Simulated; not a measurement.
# W32S63 defect cell: magnetic states


Program: an electronic-structure code. Level of theory: DFT PBE, scalar-relativistic, plane waves, PAW. These are calculated values, not measurements.

## (1) The structure to begin with

The structure is trigonal, space group P3m1 (No. 156). Conventional cell: a = 12.720 Å, b = 12.720 Å, c = 12.500 Å, α = 90.00°, β = 90.00°, γ = 120.00°. W (site symmetry m) has 5 S at 2.41 Å as nearest neighbours. S (site symmetry 3m) has 3 W at 2.41 Å as nearest neighbours. S (site symmetry 1) is surrounded by 3 W at 2.41 Å. Around S (site symmetry m) lie 3 W at 2.41 Å. W (site symmetry m) has 6 S at 2.41 Å as nearest neighbours. W (site symmetry 3m) is surrounded by 6 S at 2.41 Å. Only part of the 29 independent sites is listed.

Structure file:

```cif
data_structure
_symmetry_space_group_name_H-M 'P3m1'
_symmetry_Int_Tables_number 156
_cell_length_a 12.7200
_cell_length_b 12.7200
_cell_length_c 12.5000
_cell_angle_alpha 90.000
_cell_angle_beta 90.000
_cell_angle_gamma 120.000
_cell_volume 1751.52
loop_
_atom_site_label
_atom_site_type_symbol
_atom_site_symmetry_multiplicity
_atom_site_Wyckoff_symbol
_atom_site_fract_x
_atom_site_fract_y
_atom_site_fract_z
_atom_site_occupancy
W1 W 3 d 0.08333 0.91667 0.75000 1
S1 S 1 a 0.00000 0.00000 0.87500 1
S2 S 6 e 0.00000 0.25000 0.62500 1
S3 S 3 d 0.08333 0.91667 0.37500 1
W2 W 3 d 0.33333 0.16667 0.75000 1
S4 S 6 e 0.00000 0.25000 0.87500 1
W3 W 1 a 0.00000 0.00000 0.25000 1
S5 S 3 d 0.33333 0.16667 0.37500 1
W4 W 6 e 0.08333 0.41667 0.75000 1
S6 S 3 d 0.25000 0.50000 0.62500 1
S7 S 3 d 0.50000 0.25000 0.62500 1
W5 W 6 e 0.00000 0.25000 0.25000 1
S8 S 6 e 0.08333 0.41667 0.37500 1
S9 S 3 d 0.25000 0.50000 0.87500 1
S10 S 3 d 0.50000 0.25000 0.87500 1
S11 S 3 d 0.00000 0.50000 0.62500 1
S12 S 3 d 0.08333 0.91667 0.12500 1
W6 W 3 d 0.58333 0.16667 0.75000 1
S13 S 3 d 0.00000 0.50000 0.87500 1
W7 W 3 d 0.25000 0.50000 0.25000 1
W8 W 3 d 0.50000 0.25000 0.25000 1
S14 S 3 d 0.33333 0.16667 0.12500 1
S15 S 3 d 0.58333 0.16667 0.37500 1
W9 W 1 b 0.33333 0.66667 0.75000 1
W10 W 3 d 0.00000 0.50000 0.25000 1
S16 S 6 e 0.08333 0.41667 0.12500 1
S17 S 1 b 0.33333 0.66667 0.37500 1
S18 S 3 d 0.58333 0.16667 0.12500 1
S19 S 1 b 0.33333 0.66667 0.12500 1
```

## (2) Relaxing the atoms: W32S63 defect cell, no spin

The input, input.yaml:

```yaml
crystal:
  lattice:
    - [12.72, 0.0, 0.0]
    - [-6.36, 11.01584314, 0.0]
    - [0.0, 0.0, 12.5]
  atoms:
    - { symbol: W, position: [0.16666667, 0.08333333, 0.75] }
    - { symbol: W, position: [0.16666667, 0.33333333, 0.75] }
    - { symbol: W, position: [0.91666667, 0.08333333, 0.75] }
    - { symbol: S, position: [0.08333333, 0.16666667, 0.875] }
    - { symbol: S, position: [0.08333333, 0.41666667, 0.625] }
    - { symbol: S, position: [0.08333333, 0.91666667, 0.625] }
    - { symbol: S, position: [0.33333333, 0.16666667, 0.625] }
    - { symbol: S, position: [0.33333333, 0.41666667, 0.625] }
    - { symbol: S, position: [0.83333333, 0.16666667, 0.625] }
    - { symbol: S, position: [0.83333333, 0.91666667, 0.625] }
    - { symbol: S, position: [0.16666667, 0.08333333, 0.375] }
    - { symbol: S, position: [0.16666667, 0.33333333, 0.375] }
    - { symbol: S, position: [0.91666667, 0.08333333, 0.375] }
    - { symbol: W, position: [0.41666667, 0.33333333, 0.75] }
    - { symbol: W, position: [0.91666667, 0.33333333, 0.75] }
    - { symbol: W, position: [0.91666667, 0.83333333, 0.75] }
    - { symbol: S, position: [0.08333333, 0.41666667, 0.875] }
    - { symbol: S, position: [0.08333333, 0.91666667, 0.875] }
    - { symbol: S, position: [0.33333333, 0.16666667, 0.875] }
    - { symbol: S, position: [0.33333333, 0.41666667, 0.875] }
    - { symbol: S, position: [0.83333333, 0.16666667, 0.875] }
    - { symbol: S, position: [0.83333333, 0.91666667, 0.875] }
    - { symbol: W, position: [0.08333333, 0.16666667, 0.25] }
    - { symbol: S, position: [0.41666667, 0.33333333, 0.375] }
    - { symbol: S, position: [0.91666667, 0.33333333, 0.375] }
    - { symbol: S, position: [0.91666667, 0.83333333, 0.375] }
    - { symbol: W, position: [0.16666667, 0.58333333, 0.75] }
    - { symbol: W, position: [0.16666667, 0.83333333, 0.75] }
    - { symbol: W, position: [0.41666667, 0.08333333, 0.75] }
    - { symbol: W, position: [0.41666667, 0.58333333, 0.75] }
    - { symbol: W, position: [0.66666667, 0.08333333, 0.75] }
    - { symbol: W, position: [0.66666667, 0.83333333, 0.75] }
    - { symbol: S, position: [0.33333333, 0.66666667, 0.625] }
    - { symbol: S, position: [0.33333333, 0.91666667, 0.625] }
    - { symbol: S, position: [0.58333333, 0.41666667, 0.625] }
    - { symbol: S, position: [0.58333333, 0.91666667, 0.625] }
    - { symbol: S, position: [0.83333333, 0.41666667, 0.625] }
    - { symbol: S, position: [0.83333333, 0.66666667, 0.625] }
    - { symbol: W, position: [0.08333333, 0.41666667, 0.25] }
    - { symbol: W, position: [0.08333333, 0.91666667, 0.25] }
    - { symbol: W, position: [0.33333333, 0.16666667, 0.25] }
    - { symbol: W, position: [0.33333333, 0.41666667, 0.25] }
    - { symbol: W, position: [0.83333333, 0.16666667, 0.25] }
    - { symbol: W, position: [0.83333333, 0.91666667, 0.25] }
    - { symbol: S, position: [0.16666667, 0.58333333, 0.375] }
    - { symbol: S, position: [0.16666667, 0.83333333, 0.375] }
    - { symbol: S, position: [0.41666667, 0.08333333, 0.375] }
    - { symbol: S, position: [0.41666667, 0.58333333, 0.375] }
    - { symbol: S, position: [0.66666667, 0.08333333, 0.375] }
    - { symbol: S, position: [0.66666667, 0.83333333, 0.375] }
    - { symbol: S, position: [0.33333333, 0.66666667, 0.875] }
    - { symbol: S, position: [0.33333333, 0.91666667, 0.875] }
    - { symbol: S, position: [0.58333333, 0.41666667, 0.875] }
    - { symbol: S, position: [0.58333333, 0.91666667, 0.875] }
    - { symbol: S, position: [0.83333333, 0.41666667, 0.875] }
    - { symbol: S, position: [0.83333333, 0.66666667, 0.875] }
    - { symbol: S, position: [0.08333333, 0.66666667, 0.625] }
    - { symbol: S, position: [0.58333333, 0.16666667, 0.625] }
    - { symbol: S, position: [0.58333333, 0.66666667, 0.625] }
    - { symbol: S, position: [0.16666667, 0.08333333, 0.125] }
    - { symbol: S, position: [0.16666667, 0.33333333, 0.125] }
    - { symbol: S, position: [0.91666667, 0.08333333, 0.125] }
    - { symbol: W, position: [0.66666667, 0.33333333, 0.75] }
    - { symbol: W, position: [0.66666667, 0.58333333, 0.75] }
    - { symbol: W, position: [0.91666667, 0.58333333, 0.75] }
    - { symbol: S, position: [0.08333333, 0.66666667, 0.875] }
    - { symbol: S, position: [0.58333333, 0.16666667, 0.875] }
    - { symbol: S, position: [0.58333333, 0.66666667, 0.875] }
    - { symbol: W, position: [0.33333333, 0.66666667, 0.25] }
    - { symbol: W, position: [0.33333333, 0.91666667, 0.25] }
    - { symbol: W, position: [0.58333333, 0.41666667, 0.25] }
    - { symbol: W, position: [0.58333333, 0.91666667, 0.25] }
    - { symbol: W, position: [0.83333333, 0.41666667, 0.25] }
    - { symbol: W, position: [0.83333333, 0.66666667, 0.25] }
    - { symbol: S, position: [0.41666667, 0.33333333, 0.125] }
    - { symbol: S, position: [0.91666667, 0.33333333, 0.125] }
    - { symbol: S, position: [0.91666667, 0.83333333, 0.125] }
    - { symbol: S, position: [0.66666667, 0.33333333, 0.375] }
    - { symbol: S, position: [0.66666667, 0.58333333, 0.375] }
    - { symbol: S, position: [0.91666667, 0.58333333, 0.375] }
    - { symbol: W, position: [0.41666667, 0.83333333, 0.75] }
    - { symbol: W, position: [0.08333333, 0.66666667, 0.25] }
    - { symbol: W, position: [0.58333333, 0.16666667, 0.25] }
    - { symbol: W, position: [0.58333333, 0.66666667, 0.25] }
    - { symbol: S, position: [0.16666667, 0.58333333, 0.125] }
    - { symbol: S, position: [0.16666667, 0.83333333, 0.125] }
    - { symbol: S, position: [0.41666667, 0.08333333, 0.125] }
    - { symbol: S, position: [0.41666667, 0.58333333, 0.125] }
    - { symbol: S, position: [0.66666667, 0.08333333, 0.125] }
    - { symbol: S, position: [0.66666667, 0.83333333, 0.125] }
    - { symbol: S, position: [0.41666667, 0.83333333, 0.375] }
    - { symbol: S, position: [0.66666667, 0.33333333, 0.125] }
    - { symbol: S, position: [0.66666667, 0.58333333, 0.125] }
    - { symbol: S, position: [0.91666667, 0.58333333, 0.125] }
    - { symbol: S, position: [0.41666667, 0.83333333, 0.125] }
scf:
  occupations: { method: fixed }
output:
  forces: true
  stress: false
  eigenvalues: true
  efg: {}
kpoints:
  mp_grid: { grid: [2, 2, 2], shift: [0.5, 0.5, 0.5] }
hamiltonian:
  xc: pbe
relax:
  f_tol: 0.01
  max_steps: 60
```

Run with:

```sh
dft run input.yaml --threads 8 --pin off --max-ram 18432MiB --backend cpu --events-out ev --progress --plain --runs-dir out
```

The program printed, cut to the lines that bear on the results:

```text
Warning: crystal.symmetry: narrowed to the stabiliser of the k-point mesh — unitary ops 6 → 2; excluded 4 operations that carry a point of the 2×2×2 mesh (shift [0.5, 0.5, 0.5]) off the mesh (the run samples exactly the mesh kpoints.mp_grid names, as under crystal.symmetry.detect: false, [...]
Warning: RAYON_NUM_THREADS=8 ignored (pool sized by the plan → 8); use --threads N
W: output.efg is read without spin–orbit coupling, which moves field gradients at and beside such atoms by some per cent and up to a factor of two; PAW files take it under magnetization.noncollinear and magnetization.spin_orbit
[...]
Pseudopotentials: kind: paw
Pseudopotential: W, paw, valence charge 14, recommended cutoff 420 eV (normal), W.paw
Pseudopotential: S, paw, valence charge 6, recommended cutoff 420 eV (normal), S.paw
Functional definition: PBE
[...]
    - { symbol: S, position: [0.16666843472429196, 0.5833835917987115, 0.12484468291175602] }
    - { symbol: S, position: [0.16666875289401636, 0.8333006336319839, 0.12484497664152545] }
    - { symbol: S, position: [0.41669936636801613, 0.08333124710598361, 0.12484497664152545] }
    - { symbol: S, position: [0.41669852287470205, 0.583383251643004, 0.12484431625427475] }
    - { symbol: S, position: [0.6666164082012884, 0.08333156527570808, 0.12484468291175602] }
    - { symbol: S, position: [0.6666167483569959, 0.8333014771252979, 0.12484431625427475] }
    - { symbol: S, position: [0.41666140274895713, 0.8333385972510429, 0.375821300375225] }
    - { symbol: S, position: [0.6666622933247635, 0.3333396649579691, 0.12485541535717098] }
    - { symbol: S, position: [0.6666620503992535, 0.5833379496007464, 0.12485532919306705] }
    - { symbol: S, position: [0.9166603350420308, 0.5833377066752364, 0.12485541535717098] }
    - { symbol: S, position: [0.41666121042334886, 0.8333387895766514, 0.12481674435864538] }
```

Run time: 8.8 min. Hardware: 8 threads of AMD EPYC 7R43 (Zen 3), shared host; peak memory 11 GiB.

Relaxation path:

```csv
step,energy from step 1 (eV/cell),largest force component (eV/Å)
1,0.0000,0.7569
2,0.3133,1.5927
3,-0.2271,0.1423
4,-0.2394,0.0861
5,-0.2408,0.0090
6,-0.2408,0.0090
```

Step 1 is the start. Step 2 was tried and not accepted.

(Continued in part 2 of 3.)
